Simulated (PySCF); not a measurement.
**SbH2Cl (SMILES [Cl][SbH2]): levels of theory compared**

Aim: a comparison of 6 runs (MP2/STO-6G, BCCD(T)/STO-6G, CCSDT(Q)/STO-6G, CISD/STO-6G, CCSD(T)/STO-6G, FCI/STO-6G) of SbH2Cl. 

The results are computed with PySCF 2.14.0.

3 further runs of the same task are left out: 3 set aside as unsound or not needed.

### 1 The structure to begin with

SbH2Cl: 4 atoms, total charge 0, spin state singlet. As SMILES, `[Cl][SbH2]`. The Sb2–H3 distance was set to 2.569 Å, away from the relaxed value. At this shape a bond of the SMILES string is far longer than usual.

Bond lengths: Cl1–Sb2 2.356 Å, Sb2–H4 1.713 Å. Angles: Cl1–Sb2–H4 94.4°.

### 2 The energy at MP2/STO-6G (run 1)

Contents of input.py:

```python
from pyscf import gto, mp

mol = gto.Mole()
mol.atom = '''
Cl    -1.723300     0.742902    -1.354753
Sb     0.563300     0.178902    -1.300853
H      0.379700    -1.183700     0.868900
H      1.019500     1.564202    -0.403353
'''
mol.charge = 0
mol.max_memory = 1860
mol.basis = 'sto-6g'
mol.verbose = 4
mol.build()

calc0 = mol.RHF()
calc0.conv_tol = 1e-10
calc0.kernel()
if not calc0.converged:
    calc0 = calc0.newton().run(calc0.mo_coeff, calc0.mo_occ)

pt = mp.MP2(calc0, frozen=23).run()
e_final = pt.e_tot
print('Final energy', e_final)
```

Command:

```sh
$ OMP_NUM_THREADS=1 python input.py
```

The program printed:

```text
PySCF version 2.14.0

[INPUT] num. atoms = 4
[INPUT] num. electrons = 70
[INPUT] charge = 0
[INPUT] spin (= nelec alpha-beta = 2S) = 0
[INPUT] symmetry False subgroup None
[INPUT] Mole.unit = angstrom
[INPUT] Symbol           X                Y                Z      unit          X                Y                Z       unit  Magmom
[INPUT]  1 Cl    -1.723300000000   0.742902000000  -1.354753000000 AA   -3.256565030463   1.403881317392  -2.560112136433 Bohr   0.0
[INPUT]  2 Sb     0.563300000000   0.178902000000  -1.300853000000 AA    1.064482725967   0.338075783137  -2.458255898319 Bohr   0.0
[INPUT]  3 H      0.379700000000  -1.183700000000   0.868900000000 AA    0.717529009497  -2.236868813648   1.641983029635 Bohr   0.0
[INPUT]  4 H      1.019500000000   1.564202000000  -0.403353000000 AA    1.926575783994   2.955913383497  -0.762226701522 Bohr   0.0

nuclear repulsion = 226.662442731268
number of shells = 18
number of NR pGTOs = 228
number of NR cGTOs = 38
basis = sto-6g
ecp = {}

******** <class 'pyscf.scf.hf.RHF'> ********
method = RHF
initial guess = minao
damping factor = 0
level_shift factor = 0
DIIS = <class 'pyscf.scf.diis.CDIIS'>
diis_start_cycle = 1
diis_space = 8
diis_damp = 0
SCF conv_tol = 1e-10
SCF conv_tol_grad = None
SCF max_cycles = 50
direct_scf = True
direct_scf_tol = 1e-13
Set gradient conv threshold to 1e-05
Initial guess from minao.
init E= -6726.19494807531
  HOMO = -0.46203850963519  LUMO = -0.231319535305049  gap/eV = 6.27818
cycle= 1 E= -6742.61760997165  delta_E= -16.4  |g|= 0.353  |ddm|= 2.44
  HOMO = -0.204183922010563  LUMO = 0.0622692194410468  gap/eV = 7.25056
cycle= 2 E= -6742.70549884264  delta_E= -0.0879  |g|= 0.11  |ddm|= 1.28
  HOMO = -0.251109152417079  LUMO = 0.112830023754999  gap/eV = 9.90329
cycle= 3 E= -6742.71675803906  delta_E= -0.0113  |g|= 0.0167  |ddm|= 0.367
  HOMO = -0.256454429087129  LUMO = 0.117757532327651  gap/eV = 10.18283
cycle= 4 E= -6742.71708193141  delta_E= -0.000324  |g|= 0.00438  |ddm|= 0.0646
  HOMO = -0.256523017438941  LUMO = 0.116941541713809  gap/eV = 10.16249
cycle= 5 E= -6742.71711479104  delta_E= -3.29e-05  |g|= 0.000788  |ddm|= 0.0273
  HOMO = -0.256680316553306  LUMO = 0.117371369009696  gap/eV = 10.17846
cycle= 6 E= -6742.71711593752  delta_E= -1.15e-06  |g|= 0.000138  |ddm|= 0.00515
  HOMO = -0.256678587238479  LUMO = 0.117266093723279  gap/eV = 10.17555
cycle= 7 E= -6742.7171159673  delta_E= -2.98e-08  |g|= 2.25e-05  |ddm|= 0.000755
  HOMO = -0.256684906786648  LUMO = 0.117279392610811  gap/eV = 10.17609
cycle= 8 E= -6742.71711596805  delta_E= -7.5e-10  |g|= 2.98e-06  |ddm|= 0.000125
  HOMO = -0.256683839892415  LUMO = 0.117277843815011  gap/eV = 10.17602
cycle= 9 E= -6742.71711596806  delta_E= -1.82e-12  |g|= 5.31e-07  |ddm|= 1.62e-05
  HOMO = -0.256684175820658  LUMO = 0.117278136585188  gap/eV = 10.17603
Extra cycle  E= -6742.71711596806  delta_E= -8.19e-12  |g|= 2.41e-07  |ddm|= 1.98e-06
converged SCF energy = -6742.71711596806

******** <class 'pyscf.mp.mp2.RMP2'> ********
nocc = 12, nmo = 15
frozen orbitals 23
E(RMP2) = -6742.78032839899  E_corr = -0.0632124309209487
E(SCS-RMP2) = -6742.79183604611  E_corr = -0.0747200780488647
E_corr(same-spin) = -0.00130942968031581
E_corr(oppo-spin) = -0.0619030012406329
Final energy -6742.780328398986
```

Wall time 2.2 s (1 thread of Arm Neoverse V2, shared host); peak memory 0.12 GiB.

### 3 A single-point energy at BCCD(T)/STO-6G (run 2)

Contents of run.py:

```python
from pyscf import gto, cc
from pyscf.cc.bccd import bccd_kernel_

mol = gto.M(
    atom='''
Cl      -1.723300       0.742902      -1.354753
Sb       0.563300       0.178902      -1.300853
H        0.379700      -1.183700       0.868900
H        1.019500       1.564202      -0.403353
''',
    basis='sto-6g',
    charge=0,
    max_memory=1860,
    verbose=4,
)

hf = mol.RHF()
hf.conv_tol = 1e-10
hf.kernel()
if not hf.converged:
    hf = hf.newton().run(hf.mo_coeff, hf.mo_occ)

mycc = cc.CCSD(hf, frozen=23).run()
mycc = bccd_kernel_(mycc, diis=True)
e_t = mycc.ccsd_t()
energy = mycc.e_tot + e_t
print('E = %.10f Eh' % energy)
```

Command:

```sh
$ OMP_NUM_THREADS=1 python run.py
```

The program printed:

```text
PySCF version 2.14.0

[INPUT] num. atoms = 4
[INPUT] num. electrons = 70
[INPUT] charge = 0
[INPUT] spin (= nelec alpha-beta = 2S) = 0
[INPUT] symmetry False subgroup None
[INPUT] Mole.unit = angstrom
[INPUT] Symbol           X                Y                Z      unit          X                Y                Z       unit  Magmom
[INPUT]  1 Cl    -1.723300000000   0.742902000000  -1.354753000000 AA   -3.256565030463   1.403881317392  -2.560112136433 Bohr   0.0
[INPUT]  2 Sb     0.563300000000   0.178902000000  -1.300853000000 AA    1.064482725967   0.338075783137  -2.458255898319 Bohr   0.0
[INPUT]  3 H      0.379700000000  -1.183700000000   0.868900000000 AA    0.717529009497  -2.236868813648   1.641983029635 Bohr   0.0
[INPUT]  4 H      1.019500000000   1.564202000000  -0.403353000000 AA    1.926575783994   2.955913383497  -0.762226701522 Bohr   0.0

nuclear repulsion = 226.662442731268
number of shells = 18
number of NR pGTOs = 228
number of NR cGTOs = 38
basis = sto-6g
ecp = {}

[... 37 lines left out ...]
converged SCF energy = -6742.71711596806
[... 12 lines left out ...]
Init t2, MP2 energy = -6742.78032839964  E_corr(MP2) -0.0632124315751116
[... 14 lines left out ...]
CCSD converged
[... 25 lines left out ...]
CCSD converged
[... 23 lines left out ...]
CCSD converged
[... 22 lines left out ...]
CCSD converged
[... 3 lines left out ...]
******** <class 'pyscf.cc.ccsd.CCSD'> ********
CC2 = 0
CCSD nocc = 12, nmo = 15
frozen orbitals 23
max_cycle = 50
direct = 0
conv_tol = 1e-07
conv_tol_normt = 1e-05
diis_space = 6
diis_start_cycle = 0
diis_start_energy_diff = 1e+09
Init E_corr(CCSD) = -0.111096858280199
cycle = 1  E_corr(CCSD) = -0.111096510774397  dE = 3.47505802e-07  norm(t1,t2) = 0.000158996
cycle = 2  E_corr(CCSD) = -0.111095907511389  dE = 6.03263008e-07  norm(t1,t2) = 2.36878e-05
cycle = 3  E_corr(CCSD) = -0.111096245644864  dE = -3.38133475e-07  norm(t1,t2) = 8.14901e-06
cycle = 4  E_corr(CCSD) = -0.11109636710206  dE = -1.21457196e-07  norm(t1,t2) = 2.12607e-06
cycle = 5  E_corr(CCSD) = -0.111096419948521  dE = -5.28464606e-08  norm(t1,t2) = 9.8068e-07
CCSD converged
E(CCSD) = -6742.825846707718  E_corr = -0.1110964199485208
BCC iter:    3  E:   -6742.825846707718  dE:    1.080e-07  |t1|:    4.313e-06
CCSD(T) correction = -0.000940573568360703
E = -6742.8267872813 Eh
```

Wall time 2.5 s (1 thread of Arm Neoverse V2, shared host); peak memory 0.12 GiB.

Runs 3 to 5 aren't shown in full; the table further down has their settings and results.

### 4 A single-point energy at FCI/STO-6G (run 6)

Contents of geometry.xyz:

```xyz
4

Cl    -1.723300     0.742902    -1.354753
Sb     0.563300     0.178902    -1.300853
H      0.379700    -1.183700     0.868900
H      1.019500     1.564202    -0.403353
```

Contents of run.py:

```python
from pyscf import gto, scf, mcscf
from pyscf import fci

system = gto.Mole()
system.atom = 'geometry.xyz'
system.max_memory = 1860
system.basis = 'sto-6g'
system.charge = 0
system.verbose = 4
system.build()

myscf = scf.RHF(system)
myscf.conv_tol = 1e-10
myscf.kernel()
if not myscf.converged:
    myscf = myscf.newton().run(myscf.mo_coeff, myscf.mo_occ)

cas = mcscf.CASCI(myscf, myscf.mo_coeff.shape[-1] - 23, (system.nelec[0] - 23, system.nelec[1] - 23))  # full CI above the frozen core
cas.fcisolver = fci.direct_spin0.FCI(system)  # even spin states alone
cas.kernel()
print('<S^2> = %.4f' % cas.fcisolver.spin_square(cas.ci, cas.ncas, cas.nelecas)[0])
energy = cas.e_tot
print('E = %.10f Eh' % energy)
```

Command:

```sh
$ OMP_NUM_THREADS=1 python run.py
```

The program printed:

```text
PySCF version 2.14.0

[INPUT] num. atoms = 4
[INPUT] num. electrons = 70
[INPUT] charge = 0
[INPUT] spin (= nelec alpha-beta = 2S) = 0
[INPUT] symmetry False subgroup None
[INPUT] Mole.unit = angstrom
[INPUT] Symbol           X                Y                Z      unit          X                Y                Z       unit  Magmom
[INPUT]  1 Cl    -1.723300000000   0.742902000000  -1.354753000000 AA   -3.256565030463   1.403881317392  -2.560112136433 Bohr   0.0
[INPUT]  2 Sb     0.563300000000   0.178902000000  -1.300853000000 AA    1.064482725967   0.338075783137  -2.458255898319 Bohr   0.0
[INPUT]  3 H      0.379700000000  -1.183700000000   0.868900000000 AA    0.717529009497  -2.236868813648   1.641983029635 Bohr   0.0
[INPUT]  4 H      1.019500000000   1.564202000000  -0.403353000000 AA    1.926575783994   2.955913383497  -0.762226701522 Bohr   0.0

nuclear repulsion = 226.662442731268
number of shells = 18
number of NR pGTOs = 228
number of NR cGTOs = 38
basis = sto-6g
ecp = {}

******** <class 'pyscf.scf.hf.RHF'> ********
method = RHF
initial guess = minao
damping factor = 0
level_shift factor = 0
DIIS = <class 'pyscf.scf.diis.CDIIS'>
diis_start_cycle = 1
diis_space = 8
diis_damp = 0
SCF conv_tol = 1e-10
SCF conv_tol_grad = None
SCF max_cycles = 50
direct_scf = True
direct_scf_tol = 1e-13
Set gradient conv threshold to 1e-05
[... 1 set-up line as earlier in the session ...]
init E= -6726.19494807531
  HOMO = -0.46203850963519  LUMO = -0.231319535305049  gap/eV = 6.27818
cycle= 1 E= -6742.61760997165  delta_E= -16.4  |g|= 0.353  |ddm|= 2.44
  HOMO = -0.204183922010563  LUMO = 0.0622692194410468  gap/eV = 7.25056
cycle= 2 E= -6742.70549884264  delta_E= -0.0879  |g|= 0.11  |ddm|= 1.28
  HOMO = -0.251109152417079  LUMO = 0.112830023754999  gap/eV = 9.90329
cycle= 3 E= -6742.71675803906  delta_E= -0.0113  |g|= 0.0167  |ddm|= 0.367
  HOMO = -0.256454429087129  LUMO = 0.117757532327651  gap/eV = 10.18283
cycle= 4 E= -6742.71708193141  delta_E= -0.000324  |g|= 0.00438  |ddm|= 0.0646
  HOMO = -0.256523017438941  LUMO = 0.116941541713809  gap/eV = 10.16249
cycle= 5 E= -6742.71711479104  delta_E= -3.29e-05  |g|= 0.000788  |ddm|= 0.0273
  HOMO = -0.256680316553306  LUMO = 0.117371369009696  gap/eV = 10.17846
cycle= 6 E= -6742.71711593752  delta_E= -1.15e-06  |g|= 0.000138  |ddm|= 0.00515
  HOMO = -0.256678587238479  LUMO = 0.117266093723279  gap/eV = 10.17555
cycle= 7 E= -6742.7171159673  delta_E= -2.98e-08  |g|= 2.25e-05  |ddm|= 0.000755
  HOMO = -0.256684906786648  LUMO = 0.117279392610811  gap/eV = 10.17609
cycle= 8 E= -6742.71711596805  delta_E= -7.5e-10  |g|= 2.98e-06  |ddm|= 0.000125
  HOMO = -0.256683839892415  LUMO = 0.117277843815011  gap/eV = 10.17602
cycle= 9 E= -6742.71711596806  delta_E= -1.82e-12  |g|= 5.31e-07  |ddm|= 1.62e-05
  HOMO = -0.256684175820658  LUMO = 0.117278136585188  gap/eV = 10.17603
Extra cycle  E= -6742.71711596806  delta_E= -8.19e-12  |g|= 2.41e-07  |ddm|= 1.98e-06
converged SCF energy = -6742.71711596806

******** <class 'pyscf.mcscf.casci.CASCI'> ********
CAS (12e+12e, 15o), ncore = 23, nvir = 0
natorb = False
canonicalization = True
sorting_mo_energy = False
******** <class 'pyscf.fci.direct_spin0.FCISolver'> ********
max. cycles = 100
conv_tol = 1e-10
davidson only = False
linear dependence = 1e-14
level shift = 0.001
max iter space = 12
nroots = 1
pspace_size = 400
spin = None
Density matrix diagonal elements [1.99992456 1.99995576 1.99995134 1.99993435 1.99998091 1.9986068
 1.97977432 1.97451648 1.98585597 1.99128472 1.8998954  1.78459815
 0.30313315 0.0408451  0.04174298]
CASCI converged
CASCI E = -6742.82699055718  E(CI) = -131.087758737605  S^2 = 0.0000000
<S^2> = 0.0000
E = -6742.8269905572 Eh
```

Wall time 7.5 s (1 thread of Arm Neoverse V2, shared host); peak memory 0.17 GiB.

### 5 The series

| run | level | energy (Eh) | dipole moment (D) of the reference | HOMO energy (eV) | LUMO energy (eV) | wall time |
| --- | --- | --- | --- | --- | --- | --- |
| 1 | MP2/STO-6G | -6742.780328 | 2.75 | -6.98 | 3.19 | 2.2 s |
| 2 | BCCD(T)/STO-6G | -6742.826787 | – | – | – | 2.5 s |
| 3 | CCSDT(Q)/STO-6G | -6742.827006 | 2.75 | -6.98 | 3.19 | 5.7 s |
| 4 | CISD/STO-6G | -6742.818744 | 2.75 | -6.98 | 3.19 | 2.2 s |
| 5 | CCSD(T)/STO-6G | -6742.826825 | 2.75 | -6.98 | 3.19 | 2.3 s |
| 6 | FCI/STO-6G | -6742.826991 | 2.75 | -6.98 | 3.19 | 7.5 s |

### 6 Results

```
                                           quantity           value
                                run 6: total energy  -6742.82699 Eh
        run 6: dipole moment (Hartree–Fock density)          2.75 D
         run 6: HOMO energy (Hartree–Fock orbitals)        -6.98 eV
         run 6: LUMO energy (Hartree–Fock orbitals)         3.19 eV
       run 6: HOMO–LUMO gap (Hartree–Fock orbitals)        10.18 eV
run 6: correlation energy (23 core orbitals frozen)      -109.9 mEh
```

In words: Against full CI in this basis: MP2 +46.7 mEh; BCCD(T) +0.2 mEh; CCSDT(Q) -0.0 mEh; CISD +8.2 mEh; CCSD(T) +0.2 mEh. In runs 1, 2, 3, 4, 5, 6 the basis is minimal, so the values are rough. In runs 1, 2, 3, 4, 5, 6 relativity is left out where basis or elements ask for it. All runs together took 23 s, the longest 7.5 s.
